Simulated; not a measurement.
# Zn4SO3: further runs on a relaxed guess, part 3 of 4

This session takes a relaxed cell of Zn4SO3 and sets out to see whether it has a gap, which orbitals make up the states near it and how charge is shared, tighten the relaxation, compute its phonons and repeat the electronic structure at other levels of theory.

DFT PBE, scalar-relativistic, plane waves, PAW.

**5. Force constants and dispersion**

Input file input.yaml:

```yaml
crystal:
  lattice:
    - [3.456768145, 0.0, 0.0]
    - [0.0, 3.456768145, 0.0]
    - [0.0, 0.0, 9.3644557408]
  atoms:
    - { symbol: Zn, position: [0.5, 0.0, 0.6116148256] }
    - { symbol: Zn, position: [0.0, 0.5, 0.8390145459] }
    - { symbol: Zn, position: [0.5, 0.0, 0.1609854541] }
    - { symbol: Zn, position: [0.0, 0.5, 0.3883851744] }
    - { symbol: S, position: [0.5, 0.5, 0.0] }
    - { symbol: O, position: [0.0, 0.0, 0.7239254451] }
    - { symbol: O, position: [0.0, 0.0, 0.2760745549] }
    - { symbol: O, position: [0.5, 0.5, 0.5] }
basis:
  ecutwfc: 420
kpoints:
  mp_grid: { grid: [12, 12, 4] }
hamiltonian:
  xc: pbe
scf:
  occupations: { method: fermi_dirac, width: 0.15 }
output:
  eigenvalues: true
phonons:
  method: dfpt
  eigenvectors: true
  qmesh: [2, 2, 1]
  temperatures: { t_max: 1000, t_step: 100 }
  qpath:
    path:
      - [[0.0, 0.0, 0.0], [0.0, 0.5, 0.0], [0.5, 0.5, 0.0], [0.0, 0.0, 0.0], [0.0, 0.0, 0.5], [0.0, 0.5, 0.5], [0.5, 0.5, 0.5], [0.0, 0.0, 0.5]]
      - [[0.0, 0.5, 0.0], [0.0, 0.5, 0.5]]
      - [[0.5, 0.5, 0.0], [0.5, 0.5, 0.5]]
    npoints: 8
```

Run with:

```bash
dft run input.yaml --threads 1 --pin off --max-ram 2560MiB --backend cpu --events-out ev --progress --plain --runs-dir out
```

What it wrote:

```text
Warning: RAYON_NUM_THREADS=1 ignored (pool sized by the plan → 1); use --threads N
band count auto-derived: 45 (N_el = 72.0; filled up to band 36; 44 by the electrons, moments and atoms)
Engine: dft, aarch64-unknown-linux-gnu
Pseudopotentials: kind: paw
Pseudopotential: Zn, paw, valence charge 12, recommended cutoff 420 eV (normal), Zn.paw
Pseudopotential: S, paw, valence charge 6, recommended cutoff 420 eV (normal), S.paw
Pseudopotential: O, paw, valence charge 6, recommended cutoff 420 eV (normal), O.paw
Functional definition: PBE
  parameter kappa = 0.804
  parameter beta = 0.06672455060314922
  exchange = pbe_x(kappa = kappa, mu = beta*pi^2/3)
  correlation = pbe_c(beta = beta)
Crystal: 8 atoms, lattice volume = 111.898 Å³
Basis set: ecut = 420 eV, 2171 PW (Γ), exchange–correlation on 48×48×128 points (8 copies of the dense FFT grid, shifted against one another)
Bands: 45, of which v1, the nominal top of the filled ones, is band 36 counted from 1 (35 counted from 0)
Symmetry: 8 space group operations
k-points: 84 of 576 (time reversal used)
Non-local potential: Zn, projectors of the file, l = 0: 2, l = 1: 2, l = 2: 3, l = 3: 1
Non-local potential: S, projectors of the file, l = 0: 2, l = 1: 2, l = 2: 2
Non-local potential: O, projectors of the file, l = 0: 2, l = 1: 2, l = 2: 1
PAW form: soft (Blöchl's): semilocal exchange-correlation on the pseudo side does not see the compensation charge
PAW one-centre angular grid: Zn, 590 points (default); XC on 64 Gauss nodes
PAW one-centre angular grid: S, 110 points (default); XC on 64 Gauss nodes
PAW one-centre angular grid: O, 110 points (default); XC on 64 Gauss nodes
Initial density: superposition of atomic densities (neutral atoms: chi_scale 0, normalization atom), corrected by the library's trained network
Initial wavefunctions: pseudopotential atomic-orbital guess
Functional: x = pbe(κ = 0.804, μ = 0.2195149727645171), c = pbe(β = 0.06672455060314922)
SCF iter   1: F=—  HF=-15882.701734 eV  |F-HF|=—  |Δ(HF+E_count)|=         —  Δρ=1.58e-3  dr2=2.85e-3  ethr=1.77e-3  ⟨swp⟩=7.6  Hψ=15573  notcnv=0  defer=13
preconditioner: auto → Resta (q_TF=auto, 2.535 Å⁻¹)  ε∞=7.1  [insulator: Δε(μ)=0.440 eV  Ē_g=12.048 eV  σ=0.150 eV  W_gap=0.58  n_scr=26 (ndim 8)  ℏωp=29.8 eV  f_vac=0.019  D(μ)=0.12/eV (n_scr^D=0)  ε∞_Penn≈7.1]
SCF iter   2: F=—  HF=-15882.703778 eV  |F-HF|=—  |Δ(HF+E_count)|=   2.04e-3  Δρ=8.63e-4  dr2=8.60e-4  ethr=3.95e-6  ⟨swp⟩=2.0  Hψ=7147  notcnv=0  defer=13
SCF iter   3: F=—  HF=-15882.703884 eV  |F-HF|=—  |Δ(HF+E_count)|=   1.06e-4  Δρ=3.84e-4  dr2=2.31e-4  ethr=1.20e-6  ⟨swp⟩=2.0  Hψ=6353  notcnv=0  defer=13
SCF iter   4: F=—  HF=-15882.703845 eV  |F-HF|=—  |Δ(HF+E_count)|=   3.89e-5  Δρ=1.77e-4  dr2=4.45e-5  ethr=3.21e-7  ⟨swp⟩=2.0  Hψ=6332  notcnv=0  defer=13
SCF iter   5: F=—  HF=-15882.703841 eV  |F-HF|=—  |Δ(HF+E_count)|=   4.49e-6  Δρ=9.15e-5  dr2=1.03e-5  ethr=6.19e-8  ⟨swp⟩=2.0  Hψ=6314  notcnv=0  defer=13
SCF iter   6: F=—  HF=-15882.703846 eV  |F-HF|=—  |Δ(HF+E_count)|=   5.45e-6  Δρ=4.64e-5  dr2=1.80e-6  ethr=1.43e-8  ⟨swp⟩=2.0  Hψ=6388  notcnv=0  defer=13
SCF iter   7: F=—  HF=-15882.703851 eV  |F-HF|=—  |Δ(HF+E_count)|=   4.84e-6  Δρ=1.45e-5  dr2=2.73e-7  ethr=2.50e-9  ⟨swp⟩=2.0  Hψ=6472  notcnv=0  defer=13
SCF iter   8: F=—  HF=-15882.703851 eV  |F-HF|=—  |Δ(HF+E_count)|=   1.09e-7  Δρ=5.54e-6  dr2=3.97e-8  ethr=3.79e-10  ⟨swp⟩=2.0  Hψ=6359  notcnv=0  defer=13
SCF iter   9: F=—  HF=-15882.703851 eV  |F-HF|=—  |Δ(HF+E_count)|=   3.04e-8  Δρ=5.01e-6  dr2=2.16e-8  ethr=5.51e-11  ⟨swp⟩=2.0  Hψ=6669  notcnv=0  defer=13
SCF iter  10: F=—  HF=-15882.703851 eV  |F-HF|=—  |Δ(HF+E_count)|=   4.28e-9  Δρ=8.22e-7  dr2=8.21e-10  ethr=3.01e-11  ⟨swp⟩=2.0  Hψ=6443  notcnv=0  defer=13
SCF iter  11: F=—  HF=-15882.703851 eV  |F-HF|=—  |Δ(HF+E_count)|=  6.53e-10  Δρ=6.04e-7  dr2=3.06e-10  ethr=1.14e-12  ⟨swp⟩=2.0  Hψ=6634  notcnv=0  defer=13
SCF iter  12: F=—  HF=-15882.703851 eV  |F-HF|=—  |Δ(HF+E_count)|=  6.00e-11  Δρ=2.58e-7  dr2=6.47e-11  ethr=1.00e-12  ⟨swp⟩=2.8  Hψ=6910  notcnv=0  defer=13
SCF iter  13: F=-15882.703851 eV  HF=-15882.703851 eV  |F-HF|=1.09e-11  |Δ(HF+E_count)|=  2.00e-11  Δρ=1.06e-7  dr2=8.79e-12  ethr=1.00e-12  ⟨swp⟩=8.4  Hψ=19346  notcnv=0
SCF 1 converged in 13 iterations: F = -15882.703851 eV  dr2 = 8.79e-12
NSCF: frozen V_eff on 84 k-points
NSCF: frozen V_eff on 147 k-points
DFPT response loops at q = (0, 0, 0) (fractional): preconditioner auto → Kerker (q_TF=auto, 2.535 Å⁻¹) (partly filled bands, converged f_vac=0.019); β = 1.00, the filter's whole step (`scf.mixing.beta` (0.50) is not read by the response loops under this deck's `scf.mixing.preconditioner`; to damp them name `kerker` or `kerker_dos`, under which they read `scf.mixing.beta`, and type it under 1.00, their step now; both keys bind the ground state too); Broyden in place of MSR1
NSCF: frozen V_eff on 294 k-points
DFPT response loops at q = (0, -0.5, 0) (fractional): mixed as the last ones told, above
phonons.qmesh, q = [0.0000, -0.5000, 0.0000]: its response loops start from zero, take more passes and end by a threshold: the memory limit or budget leaves too little room for the subspace of the ground state's own states beside the solves, or none could be made (phonons.method)
```

Run time: 39 min. Hardware: 1 thread of Arm Neoverse V2, shared host.

The run hit its time limit, so its numbers aren't used.

**6. Phonons at the zone centre**

Changes to input.yaml since step 5:

```diff
@@ -27,9 +27 @@
   eigenvectors: true
-  qmesh: [2, 2, 1]
-  temperatures: { t_max: 1000, t_step: 100 }
-  qpath:
-    path:
-      - [[0.0, 0.0, 0.0], [0.0, 0.5, 0.0], [0.5, 0.5, 0.0], [0.0, 0.0, 0.0], [0.0, 0.0, 0.5], [0.0, 0.5, 0.5], [0.5, 0.5, 0.5], [0.0, 0.0, 0.5]]
-      - [[0.0, 0.5, 0.0], [0.0, 0.5, 0.5]]
-      - [[0.5, 0.5, 0.0], [0.5, 0.5, 0.5]]
-    npoints: 8
```

Run with:

```bash
dft run input.yaml --threads 1 --pin off --max-ram 2560MiB --backend cpu --events-out ev --progress --plain --runs-dir out
```

What it wrote:

```text
Warning: RAYON_NUM_THREADS=1 ignored (pool sized by the plan → 1); use --threads N
band count auto-derived: 45 (N_el = 72.0; filled up to band 36; 44 by the electrons, moments and atoms)
zone centre: on kpoints.mp_grid the ground state, and the responses unless they are solved on pairs of k-points, stand on 147 of the mesh's 576 k-points, reduced under 4 symmetry operations, with k and −k counted as one. Each operation leaves every solved displacement unchanged or reverses it
Engine: dft, aarch64-unknown-linux-gnu
Pseudopotentials: kind: paw
Pseudopotential: Zn, paw, valence charge 12, recommended cutoff 420 eV (normal), Zn.paw
Pseudopotential: S, paw, valence charge 6, recommended cutoff 420 eV (normal), S.paw
Pseudopotential: O, paw, valence charge 6, recommended cutoff 420 eV (normal), O.paw
Functional definition: PBE
  parameter kappa = 0.804
  parameter beta = 0.06672455060314922
  exchange = pbe_x(kappa = kappa, mu = beta*pi^2/3)
  correlation = pbe_c(beta = beta)
Crystal: 8 atoms, lattice volume = 111.898 Å³
Basis set: ecut = 420 eV, 2171 PW (Γ), exchange–correlation on 48×48×128 points (8 copies of the dense FFT grid, shifted against one another)
Bands: 45, of which v1, the nominal top of the filled ones, is band 36 counted from 1 (35 counted from 0)
Symmetry: 8 space group operations
k-points: 147 of 576 (irreducible under 4 space group operations, time reversal used)
Non-local potential: Zn, projectors of the file, l = 0: 2, l = 1: 2, l = 2: 3, l = 3: 1
Non-local potential: S, projectors of the file, l = 0: 2, l = 1: 2, l = 2: 2
Non-local potential: O, projectors of the file, l = 0: 2, l = 1: 2, l = 2: 1
PAW form: soft (Blöchl's): semilocal exchange-correlation on the pseudo side does not see the compensation charge
PAW one-centre angular grid: Zn, 590 points (default); XC on 64 Gauss nodes
PAW one-centre angular grid: S, 110 points (default); XC on 64 Gauss nodes
PAW one-centre angular grid: O, 110 points (default); XC on 64 Gauss nodes
Initial density: superposition of atomic densities (neutral atoms: chi_scale 0, normalization atom), corrected by the library's trained network
Initial wavefunctions: pseudopotential atomic-orbital guess
Functional: x = pbe(κ = 0.804, μ = 0.2195149727645171), c = pbe(β = 0.06672455060314922)
SCF iter   1: F=—  HF=-15882.701748 eV  |F-HF|=—  |Δ(HF+E_count)|=         —  Δρ=1.58e-3  dr2=2.84e-3  ethr=1.77e-3  ⟨swp⟩=7.6  Hψ=27228  notcnv=0  defer=19
preconditioner: auto → Resta (q_TF=auto, 2.535 Å⁻¹)  ε∞=7.1  [insulator: Δε(μ)=0.440 eV  Ē_g=12.048 eV  σ=0.150 eV  W_gap=0.58  n_scr=26 (ndim 8)  ℏωp=29.8 eV  f_vac=0.019  D(μ)=0.12/eV (n_scr^D=0)  ε∞_Penn≈7.1]
SCF iter   2: F=—  HF=-15882.703779 eV  |F-HF|=—  |Δ(HF+E_count)|=   2.03e-3  Δρ=8.62e-4  dr2=8.61e-4  ethr=3.95e-6  ⟨swp⟩=2.1  Hψ=12497  notcnv=0  defer=19
SCF iter   3: F=—  HF=-15882.703885 eV  |F-HF|=—  |Δ(HF+E_count)|=   1.05e-4  Δρ=3.84e-4  dr2=2.30e-4  ethr=1.20e-6  ⟨swp⟩=2.0  Hψ=11123  notcnv=0  defer=19
SCF iter   4: F=—  HF=-15882.703846 eV  |F-HF|=—  |Δ(HF+E_count)|=   3.89e-5  Δρ=1.78e-4  dr2=4.46e-5  ethr=3.20e-7  ⟨swp⟩=2.0  Hψ=11080  notcnv=0  defer=19
SCF iter   5: F=—  HF=-15882.703841 eV  |F-HF|=—  |Δ(HF+E_count)|=   5.10e-6  Δρ=9.15e-5  dr2=1.03e-5  ethr=6.19e-8  ⟨swp⟩=2.0  Hψ=11053  notcnv=0  defer=19
SCF iter   6: F=—  HF=-15882.703847 eV  |F-HF|=—  |Δ(HF+E_count)|=   5.76e-6  Δρ=4.65e-5  dr2=1.81e-6  ethr=1.43e-8  ⟨swp⟩=2.0  Hψ=11175  notcnv=0  defer=19
SCF iter   7: F=—  HF=-15882.703851 eV  |F-HF|=—  |Δ(HF+E_count)|=   4.54e-6  Δρ=1.45e-5  dr2=2.72e-7  ethr=2.52e-9  ⟨swp⟩=2.0  Hψ=11328  notcnv=0  defer=19
SCF iter   8: F=—  HF=-15882.703851 eV  |F-HF|=—  |Δ(HF+E_count)|=   1.10e-7  Δρ=5.52e-6  dr2=3.94e-8  ethr=3.78e-10  ⟨swp⟩=2.0  Hψ=11123  notcnv=0  defer=19
SCF iter   9: F=—  HF=-15882.703851 eV  |F-HF|=—  |Δ(HF+E_count)|=   3.05e-8  Δρ=5.05e-6  dr2=2.19e-8  ethr=5.47e-11  ⟨swp⟩=2.0  Hψ=11669  notcnv=0  defer=19
SCF iter  10: F=—  HF=-15882.703851 eV  |F-HF|=—  |Δ(HF+E_count)|=   4.44e-9  Δρ=8.08e-7  dr2=7.93e-10  ethr=3.04e-11  ⟨swp⟩=2.0  Hψ=11259  notcnv=0  defer=19
SCF iter  11: F=—  HF=-15882.703851 eV  |F-HF|=—  |Δ(HF+E_count)|=  6.62e-10  Δρ=5.75e-7  dr2=2.78e-10  ethr=1.10e-12  ⟨swp⟩=2.0  Hψ=11550  notcnv=0  defer=19
SCF iter  12: F=—  HF=-15882.703851 eV  |F-HF|=—  |Δ(HF+E_count)|=  6.55e-11  Δρ=2.73e-7  dr2=7.16e-11  ethr=1.00e-12  ⟨swp⟩=2.8  Hψ=12111  notcnv=0  defer=19
SCF iter  13: F=-15882.703851 eV  HF=-15882.703851 eV  |F-HF|=1.27e-11  |Δ(HF+E_count)|=  1.64e-11  Δρ=1.04e-7  dr2=8.55e-12  ethr=1.00e-12  ⟨swp⟩=8.4  Hψ=33925  notcnv=0
SCF 1 converged in 13 iterations: F = -15882.703851 eV  dr2 = 8.55e-12
DFPT response loops at Γ: preconditioner auto → Kerker (q_TF=auto, 2.535 Å⁻¹) (partly filled bands, converged f_vac=0.019); β = 1.00, the filter's whole step (`scf.mixing.beta` (0.50) is not read by the response loops under this deck's `scf.mixing.preconditioner`; to damp them name `kerker` or `kerker_dos`, under which they read `scf.mixing.beta`, and type it under 1.00, their step now; both keys bind the ground state too); Broyden in place of MSR1
the run's response loops start from zero, take more passes and end by a threshold: the memory limit or budget leaves too little room for the subspace of the ground state's own states beside the solves, or none could be made (phonons.method)
```

It took 13 min on 1 thread of Arm Neoverse V2, shared host.

It was stopped at the time limit.

[end of part 3 of 4]
